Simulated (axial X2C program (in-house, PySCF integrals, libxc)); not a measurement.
**A two-component session on PtSn⁺: EOM-IP-CCSD levels**

Wanted for PtSn⁺: EOM-IP-CCSD levels, at the two-component level.

Method: two-component X2C with atomic mean-field terms, Pt dyall-cv3z, Sn dyall-cv3z; program: an in-house X2C program for linear molecules on PySCF integrals.

All values are calculated.

### 1 Input

task.json

```json
{
 "zs": [
  78,
  50
 ],
 "q": 1,
 "bas": [
  "dyall-cv3z",
  "dyall-cv3z"
 ],
 "r0": 2.63,
 "eom": "ip",
 "rq": 0,
 "thr": -1.0,
 "nmax": 95,
 "grid": [
  1,
  0.96,
  1.045,
  0.92,
  1.09,
  1.15
 ]
}
```

Keys: zs atomic numbers; q charge; bas basis sets; r0 starting distance in Å; eom kind of EOM run; thr threshold in hartree for freezing inner shells (an s shell follows its p shell); nmax most natural virtual spinors; grid distances as factors.

The run is started by

```
$ python soeom.py task.json out
```

Nuclei are Gaussian, cores are contracted, and the Gaunt term is on.

### 2 EOM-IP-CCSD at 2.358 Å

Reference: the closed shell PtSn; 14 electrons correlated, 92 virtual spinors; roots sought by Ω: 1/2: 4, 3/2: 3, 5/2: 1.

Output:

```text
two-component X2C + atomic mean field  HF
basis functions 307  fitting functions 1509  grid points 5803
iter        total energy     max residual
   1     -24583.020990646     1.25e+00
   2     -24583.077828072     1.86e-02
   3     -24583.076780338     2.66e-02
   4     -24583.084583657     3.34e-03
   5     -24583.085538509     1.28e-03
   6     -24583.085850541     1.07e-03
   7     -24583.086152373     3.22e-04
   8     -24583.086228408     2.61e-04
   9     -24583.086249155     2.14e-04
  10     -24583.086264629     1.62e-04
  11     -24583.086277917     9.04e-05
  12     -24583.086282646     4.16e-05
  13     -24583.086283832     2.71e-05
  14     -24583.086284196     1.45e-05
  15     -24583.086284283     2.84e-06
  16     -24583.086284288     1.16e-06
  17     -24583.086284288     7.69e-07
converged
one-electron -35473.55598735  Coulomb 10555.39231869  exact exchange -519.74198001  xc functional 0.00000000  nuclear repulsion 875.22948371  atomic mean-field constant -20.41011933
correlated 14  virtual 352  natural virtual 92  E(MP2) -0.503885188  MP2 remainder -0.035605404
iter   CCSD correlation   residual
   1     -0.396919943   3.23e-01
   2     -0.421847079   2.02e-01
   3     -0.428624332   5.72e-02
   4     -0.430102292   3.27e-02
   5     -0.430630230   1.41e-02
   6     -0.430947801   5.97e-03
   7     -0.430905627   2.81e-03
   8     -0.430912254   1.54e-03
   9     -0.430941758   9.22e-04
  10     -0.430916281   4.88e-04
  11     -0.430930680   2.04e-04
  12     -0.430926275   8.13e-05
  13     -0.430926242   3.23e-05
  14     -0.430925547   1.88e-05
  15     -0.430925119   1.07e-05
  16     -0.430924943   5.05e-06
  17     -0.430924925   2.54e-06
(T) -0.030967412  T1 0.0708  D1 0.1554  max T2 0.053
EOM-IP-CCSD roots
2*Omega      energy/Eh   energy/eV  one-particle weight
    1       0.27991842      7.6170      0.954
    1       0.33157588      9.0226      0.931
    1       0.36320584      9.8833      0.913
    1       0.43821703     11.9245      0.004
    3       0.30913673      8.4120      0.922
    3       0.34595373      9.4139      0.915
    3       0.45021696     12.2510      0.002
    5       0.28872553      7.8566      0.919
```

T1 in the output is the amplitude norm over the root of the electron number; divide by √2 for the Lee–Taylor value.

```csv
Ω,vertical IE (eV),above lowest (cm⁻¹),spinor,weight
1/2,7.617,0,"41% Sn pσ, 32% Pt sσ, 21% Pt dσ",0.95
5/2,7.857,1930,99% Pt dδ,0.92
3/2,8.412,6410,"57% Pt dδ, 35% Pt dπ",0.92
1/2,9.023,11340,"33% Pt dπ, 27% Sn pσ, 23% Pt dσ",0.93
3/2,9.414,14490,"51% Pt dπ, 42% Pt dδ",0.91
1/2,9.883,18280,"50% Pt dπ, 31% Pt dσ, 7% Sn pσ",0.91
```

It took 24 s on 1 thread of Arm Neoverse N1, shared host; peak memory 0.99 GiB.

### 3 EOM-IP-CCSD at 2.264 Å

```csv
Ω,vertical IE (eV),above lowest (cm⁻¹),spinor,weight
1/2,7.727,0,"47% Sn pσ, 32% Pt sσ, 16% Pt dσ",0.96
5/2,8.075,2810,99% Pt dδ,0.92
3/2,8.690,7770,"63% Pt dδ, 29% Pt dπ",0.92
1/2,9.241,12210,"32% Pt dσ, 26% Pt dπ, 23% Sn pσ",0.93
3/2,9.709,15990,"56% Pt dπ, 36% Pt dδ",0.92
1/2,10.150,19540,"58% Pt dπ, 24% Pt dσ",0.91
```

Wall time 29 s (1 thread of Arm Neoverse N1, shared host); peak memory 1.1 GiB.

### 4 EOM-IP-CCSD at 2.464 Å

```csv
Ω,vertical IE (eV),above lowest (cm⁻¹),spinor,weight
1/2,7.475,0,"36% Sn pσ, 31% Pt sσ, 26% Pt dσ",0.95
5/2,7.636,1290,99% Pt dδ,0.92
3/2,8.121,5210,"51% Pt dδ, 41% Pt dπ",0.92
1/2,8.780,10530,"39% Pt dπ, 30% Sn pσ, 14% Pt dσ",0.93
3/2,9.125,13300,"49% Pt dδ, 46% Pt dπ",0.91
1/2,9.626,17350,"42% Pt dπ, 36% Pt dσ, 12% Sn pσ",0.91
```

It took 31 s on 1 thread of Arm Neoverse N1, shared host; peak memory 1.1 GiB.

### 5 EOM-IP-CCSD at 2.169 Å

```csv
Ω,vertical IE (eV),above lowest (cm⁻¹),spinor,weight
1/2,7.811,0,"52% Sn pσ, 32% Pt sσ, 11% Pt dσ",0.96
5/2,8.317,4080,99% Pt dδ,0.92
3/2,8.987,9480,"69% Pt dδ, 24% Pt dπ",0.93
1/2,9.462,13310,"42% Pt dσ, 19% Pt dπ, 18% Sn pσ",0.93
3/2,10.045,18020,"61% Pt dπ, 30% Pt dδ",0.92
1/2,10.463,21390,"65% Pt dπ, 18% Pt dσ",0.92
```

It took 26 s on 1 thread of Arm Neoverse N1, shared host; peak memory 1.1 GiB.

### 6 EOM-IP-CCSD at 2.570 Å

```csv
Ω,vertical IE (eV),above lowest (cm⁻¹),spinor,weight
1/2,7.325,0,"31% Pt dσ, 31% Sn pσ, 30% Pt sσ",0.94
5/2,7.436,890,100% Pt dδ,0.91
3/2,7.852,4250,"47% Pt dπ, 46% Pt dδ",0.92
1/2,8.546,9840,"41% Pt dπ, 33% Sn pσ, 9% Sn pπ",0.93
3/2,8.874,12490,"56% Pt dδ, 41% Pt dπ",0.91
1/2,9.398,16710,"40% Pt dσ, 37% Pt dπ, 16% Sn pσ",0.91
```

Wall time 31 s (1 thread of Arm Neoverse N1, shared host); peak memory 1.1 GiB.

### 7 EOM-IP-CCSD at 2.712 Å

```csv
Ω,vertical IE (eV),above lowest (cm⁻¹),spinor,weight
1/2,7.130,0,"36% Pt dσ, 27% Pt sσ, 25% Sn pσ",0.93
5/2,7.202,580,100% Pt dδ,0.91
3/2,7.540,3310,"53% Pt dπ, 41% Pt dδ",0.91
1/2,8.257,9090,"40% Pt dπ, 36% Sn pσ, 12% Sn pπ",0.93
3/2,8.590,11770,"62% Pt dδ, 36% Pt dπ",0.90
1/2,9.119,16040,"41% Pt dσ, 34% Pt dπ, 19% Sn pσ",0.90
```

It took 32 s on 1 thread of Arm Neoverse N1, shared host; peak memory 1.1 GiB.

### 8 Curves of the states

Energies in eV from the lowest point of the lowest state; states are followed by energy order within each Ω.

```csv
R (Å),(1)Ω=1/2,(1)Ω=5/2,(1)Ω=3/2,(2)Ω=1/2,(2)Ω=3/2,(3)Ω=1/2
2.169,0.7390,1.2448,1.9145,2.3896,2.9727,3.3906
2.264,0.2474,0.5954,1.2105,1.7611,2.2298,2.6705
2.358,0.0283,0.2680,0.8234,1.4340,1.8252,2.2947
2.464,0.0000,0.1604,0.6454,1.3051,1.6496,2.1511
2.570,0.1226,0.2331,0.6496,1.3430,1.6710,2.1949
2.712,0.4306,0.5021,0.8405,1.5571,1.8902,2.4197
```

Constants where the minimum is well bracketed (masses 194.965 and 119.902 u):

```csv
state,Te (cm⁻¹),Re (Å),ωe (cm⁻¹)
(1)Ω=1/2,0,2.426,238.4
```

### 9 What came out

| quantity | value |
| --- | --- |
| lowest root at 2.358 Å | Ω = 1/2, 7.617 eV |
| next root led by one particle | Ω = 5/2, about 1930 cm⁻¹ higher |
| T1 of the reference | 0.050 |
| lowest state, Re and ωe | 2.426 Å, 238.4 cm⁻¹ |

**Reading.** Removing an electron from the reference determinant of PtSn costs 7.62 eV and empties a spinor of 41% Sn pσ, 32% Pt sσ, 21% Pt dσ. Errors of 0.1 to 0.3 eV are usual at this size, and roots led by higher excitations are left out, so the list is incomplete, and low states of that kind can be missing. T1 or the largest double amplitude of the reference is raised, which lowers the reliability. The bond is 0.070 Å longer than in the closed-shell reference at CCSD (2.356 Å).
